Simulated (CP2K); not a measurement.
**C2H7OSSi (SMILES [SiH2]OCCS): PM6**

Aim: the energy change on altering one bond length of C2H7OSSi at PM6, from 2 runs. 

The results are computed with CP2K 2026.2.

1 further run of the same task is left out (it didn't finish).

### 1 The system as given

C2H7OSSi has 12 atoms, charge 0, and is taken as a doublet. SMILES: `[SiH2]OCCS`. The shape is that of a GFN2-xTB optimisation. This is one conformer, not always the lowest.

Bond lengths: Si1–O2 1.622 Å, O2–C3 1.403 Å, C3–C4 1.518 Å, C4–S5 1.821 Å, Si1–H6 1.457 Å, Si1–H7 1.458 Å, C3–H8 1.099 Å, C3–H9 1.097 Å, C4–H10 1.090 Å, C4–H11 1.089 Å, S5–H12 1.332 Å. Some angles: Si1–O2–C3 128.0°, O2–C3–C4 108.6°, C3–C4–S5 111.8°, O2–Si1–H6 112.4°, O2–Si1–H7 112.1°, O2–C3–H8 109.8°, O2–C3–H9 110.2°, C4–C3–H8 110.3°, C4–C3–H9 110.0°, C3–C4–H10 110.9°.

### 2 Energy and gradient at PM6

Input file molecule.xyz:

```xyz
12

Si    -2.485540    -0.491150     0.710240
O     -1.009390    -0.717400     0.076140
C      0.100970     0.137890     0.146560
C      1.255030    -0.505250    -0.601090
S      2.760040     0.518210    -0.530400
H     -2.463450    -0.440270     2.165730
H     -3.167310     0.653760     0.118920
H     -0.148820     1.109040    -0.302000
H      0.380680     0.309070     1.193030
H      0.992890    -0.679340    -1.644480
H      1.522150    -1.454250    -0.137690
H      2.262770     1.559680    -1.194940
```

Input file gas.inp:

```
&GLOBAL
    PROJECT gas
    RUN_TYPE ENERGY_FORCE
    PRINT_LEVEL MEDIUM
&END GLOBAL
&FORCE_EVAL
    METHOD QS
    &DFT
        CHARGE 0
        MULTIPLICITY 2
        UKS T
        # Quickstep
        &QS
            METHOD PM6
            EPS_DEFAULT 1.0E-10
            &SE
                &COULOMB
                    CUTOFF [angstrom] 50
                    RC_RANGE [angstrom] 0
                &END COULOMB
                &EXCHANGE
                    CUTOFF [angstrom] 50
                    RC_RANGE [angstrom] 0
                &END EXCHANGE
            &END SE
        &END QS
        &POISSON
            PERIODIC NONE
            POISSON_SOLVER ANALYTIC
        &END POISSON
        &SCF
            SCF_GUESS ATOMIC
            EPS_SCF 1.0E-07
            MAX_SCF 30
            &OT ON
                MINIMIZER DIIS
                PRECONDITIONER FULL_ALL
            &END OT
            &OUTER_SCF
                EPS_SCF 1.0E-07
                MAX_SCF 5
            &END OUTER_SCF
        &END SCF
        # extra output
        &PRINT
            &MOMENTS
                PERIODIC F
                REFERENCE COM
                MAX_MOMENT 1
            &END MOMENTS
            &MO_CUBES
                NLUMO 1
                NHOMO -1
                WRITE_CUBE F
            &END MO_CUBES
            &HIRSHFELD OFF
            &END HIRSHFELD
        &END PRINT
    &END DFT
    # structure
    &SUBSYS
        # box in angstrom
        &CELL
            ABC [angstrom] 15.9 13 13.8
            PERIODIC NONE
        &END CELL
        &TOPOLOGY
            COORD_FILE_NAME molecule.xyz
            COORD_FILE_FORMAT XYZ
            &CENTER_COORDINATES
            &END CENTER_COORDINATES
        &END TOPOLOGY
    &END SUBSYS
    # extra output
    &PRINT
        &FORCES ON
        &END FORCES
    &END PRINT
&END FORCE_EVAL
```

On the command line:

```
$ OMP_NUM_THREADS=1 cp2k.psmp -i gas.inp > gas.out 2>&1
```

Log:

```text
CP2K| version string:                                       CP2K version 2026.2
[...]
 GLOBAL| Method name                                                        CP2K
[...]
 GLOBAL| Run type                                                   ENERGY_FORCE
[...]
                             - Atoms:                                         12
[...]
                             - Spherical basis functions:                     37
[...]
 Number of electrons:                                                         16
[...]
     1 OT DIIS     0.15E+00    0.0     0.14730244       -26.5568704155 -2.66E+01
[...]
    21 OT DIIS     0.15E+00    0.0     0.00000008       -32.2653035091 -2.91E-11
  *** SCF run converged in    21 steps ***
  Core-core repulsion energy [eV]:                           2162.86756948397806
  Core Hamiltonian energy [eV]:                             -1396.58997051685515
  Two-electron integral energy [eV]:                        -3288.52231600130381
  Electronic energy [eV]:                                   -3040.85112851750682
  Total energy [eV]:                                         -877.98355903352876
  Atomic reference energy [eV]:                               877.22918169242178
  Heat of formation [kcal/mol]:                               -17.39635613620877
[...]
 SE_DIPOLE| Moment [Debye]          0.14245889      -1.72476253      -0.00744391
 SE_DIPOLE| Derivative [a.u.]       0.00000000       0.00000000       0.00000000
 *** WARNING in qs_scf_post_se.F:140 :: Printing of MO cube files not ***
 *** implemented for Semi-Empirical method.                           ***
 ENERGY| Total FORCE_EVAL ( QS ) energy [hartree]            -32.265303509070804
 FORCES| Atomic forces [hartree/bohr]
 FORCES|   Atom     x               y               z               |f|
 FORCES|      1 -2.96820414E-02 -1.14985646E-02  3.83640759E-03   3.20617933E-02
 FORCES|      2  9.38648684E-03  3.04044615E-03 -1.56549095E-03   9.99005555E-03
 FORCES|      3  2.66738995E-02  8.50227517E-03 -5.97097703E-03   2.86258303E-02
 FORCES|      4  6.00250558E-03  3.66738615E-03  1.61784279E-04   7.03604780E-03
 FORCES|      5 -1.72606355E-03 -4.29630112E-03  5.19402216E-03   6.95811504E-03
 FORCES|      6 -1.82952240E-04  1.32524534E-03  3.39461822E-03   3.64872301E-03
 FORCES|      7 -1.30825449E-03  3.06077441E-03 -1.59743160E-04   3.33247471E-03
 FORCES|      8 -5.82409030E-03  5.97953493E-03 -4.11202752E-03   9.30503284E-03
 FORCES|      9 -9.07315182E-04 -1.08420963E-03  1.06069901E-02   1.07007930E-02
 FORCES|     10 -3.29655857E-03 -5.76231001E-03 -8.13604336E-03   1.05007960E-02
 FORCES|     11  6.99498528E-04 -1.22447069E-02  1.67442578E-03   1.23784429E-02
 FORCES|     12  1.64885287E-04  9.31043013E-03 -4.92396610E-03   1.05336005E-02
 FORCES| Sum     4.37150316E-16 -1.94289029E-16 -6.62664368E-16
[...]
```

Run time: 1.2 s. Hardware: 1 thread of Arm Neoverse V1, shared host.

### 3 The distorted shape

Input file molecule.xyz:

```xyz
12

Si    -2.483331    -0.486062     0.855781
O     -1.007181    -0.712312     0.221681
C      0.103179     0.142978     0.292101
C      1.257239    -0.500162    -0.455549
S      2.762249     0.523298    -0.384859
H     -2.463450    -0.440270     2.165730
H     -3.165101     0.658848     0.264461
H     -0.146611     1.114128    -0.156459
H      0.382889     0.314158     1.338571
H      0.995099    -0.674252    -1.498939
H      1.524359    -1.449162     0.007851
H      2.264979     1.564768    -1.049399
```

Input file gas.inp:

```
&GLOBAL
  PROJECT gas
  RUN_TYPE ENERGY_FORCE
  PRINT_LEVEL MEDIUM
&END

&FORCE_EVAL
  METHOD QS
  &DFT
    MULTIPLICITY 2
    UNRESTRICTED_KOHN_SHAM T
    &QS
      METHOD PM6
      EPS_DEFAULT 1.0E-10
      &SE
        &COULOMB
          CUTOFF [angstrom] 50
          RC_RANGE [angstrom] 0
        &END
        &EXCHANGE
          CUTOFF [angstrom] 50
          RC_RANGE [angstrom] 0
        &END
      &END
    &END
    &POISSON
      PERIODIC NONE
      POISSON_SOLVER ANALYTIC
    &END
    &SCF
      SCF_GUESS ATOMIC
      EPS_SCF 1.0E-07
      MAX_SCF 30
      &OT
        MINIMIZER DIIS
        PRECONDITIONER FULL_ALL
      &END
      &OUTER_SCF
        EPS_SCF 1.0E-07
        MAX_SCF 5
      &END
    &END
    &PRINT
      &MOMENTS
        PERIODIC F
        REFERENCE COM
        MAX_MOMENT 1
      &END
      &MO_CUBES
        NLUMO 1
        NHOMO -1
        WRITE_CUBE F
      &END
      &HIRSHFELD OFF
      &END
    &END
  &END
  &SUBSYS
    &CELL
      ABC 15.9 13 13.7
      PERIODIC NONE
    &END
    &TOPOLOGY
      COORD_FILE_NAME molecule.xyz
      COORD_FILE_FORMAT XYZ
      &CENTER_COORDINATES
      &END
    &END
  &END
  &PRINT
    &FORCES ON
    &END
  &END
&END
```

On the command line:

```
$ OMP_NUM_THREADS=1 cp2k.psmp -i gas.inp -o gas.out
```

Log, cut to the lines that bear on the results:

```text
CP2K| version string:                                       CP2K version 2026.2
[...]
 GLOBAL| Method name                                                        CP2K
[...]
 GLOBAL| Run type                                                   ENERGY_FORCE
[...]
                             - Atoms:                                         12
[...]
                             - Spherical basis functions:                     37
[...]
 Number of electrons:                                                         16
[...]
     1 OT DIIS     0.15E+00    0.0     0.14797734       -26.5125604029 -2.65E+01
[...]
    21 OT DIIS     0.15E+00    0.0     0.00000008       -32.2577432730 -5.89E-11
  *** SCF run converged in    21 steps ***
  Core-core repulsion energy [eV]:                           2167.49254861964164
  Core Hamiltonian energy [eV]:                             -1397.36763650451257
  Two-electron integral energy [eV]:                        -3295.80549332415922
  Electronic energy [eV]:                                   -3045.27038316659218
  Total energy [eV]:                                         -877.77783454695066
  Atomic reference energy [eV]:                               877.22918169242178
  Heat of formation [kcal/mol]:                               -12.65223639740527
[...]
 SE_DIPOLE| Moment [Debye]          0.07129279      -1.71158969      -0.01512170
 SE_DIPOLE| Derivative [a.u.]       0.00000000       0.00000000       0.00000000
 *** WARNING in qs_scf_post_se.F:140 :: Printing of MO cube files not ***
 *** implemented for Semi-Empirical method.                           ***
 ENERGY| Total FORCE_EVAL ( QS ) energy [hartree]            -32.257743272969336
[...]
```

It took 1.1 s on 1 thread of Arm Neoverse V1, shared host.

### 4 Results

At PM6:

| quantity | value |
| --- | --- |
| first shape: total energy | -32.26530 Eh |
| first shape: dipole moment | 1.73 D |
| first shape: heat of formation at this unrelaxed shape | -17.4 kcal/mol |
| first shape: largest force on an atom | 1.649 eV/Å |
| distorted shape: total energy | -32.25774 Eh |
| distorted shape: dipole moment | 1.71 D |
| distorted shape: heat of formation at this unrelaxed shape | -12.7 kcal/mol |
| distorted shape: largest force on an atom | 2.842 eV/Å |
| energy change with the Si1–H6 bond shortened from 1.457 to 1.311 Å | 0.206 eV |

**Reading.** With the Si1–H6 bond shortened from 1.457 to 1.311 Å the energy rises by 0.21 eV (19.8 kJ/mol). The first shape isn't relaxed at this level, so the change isn't measured from a minimum. The largest force (first shape) is 1.65 eV/Å: the shape isn't a stationary point for this species at this level.
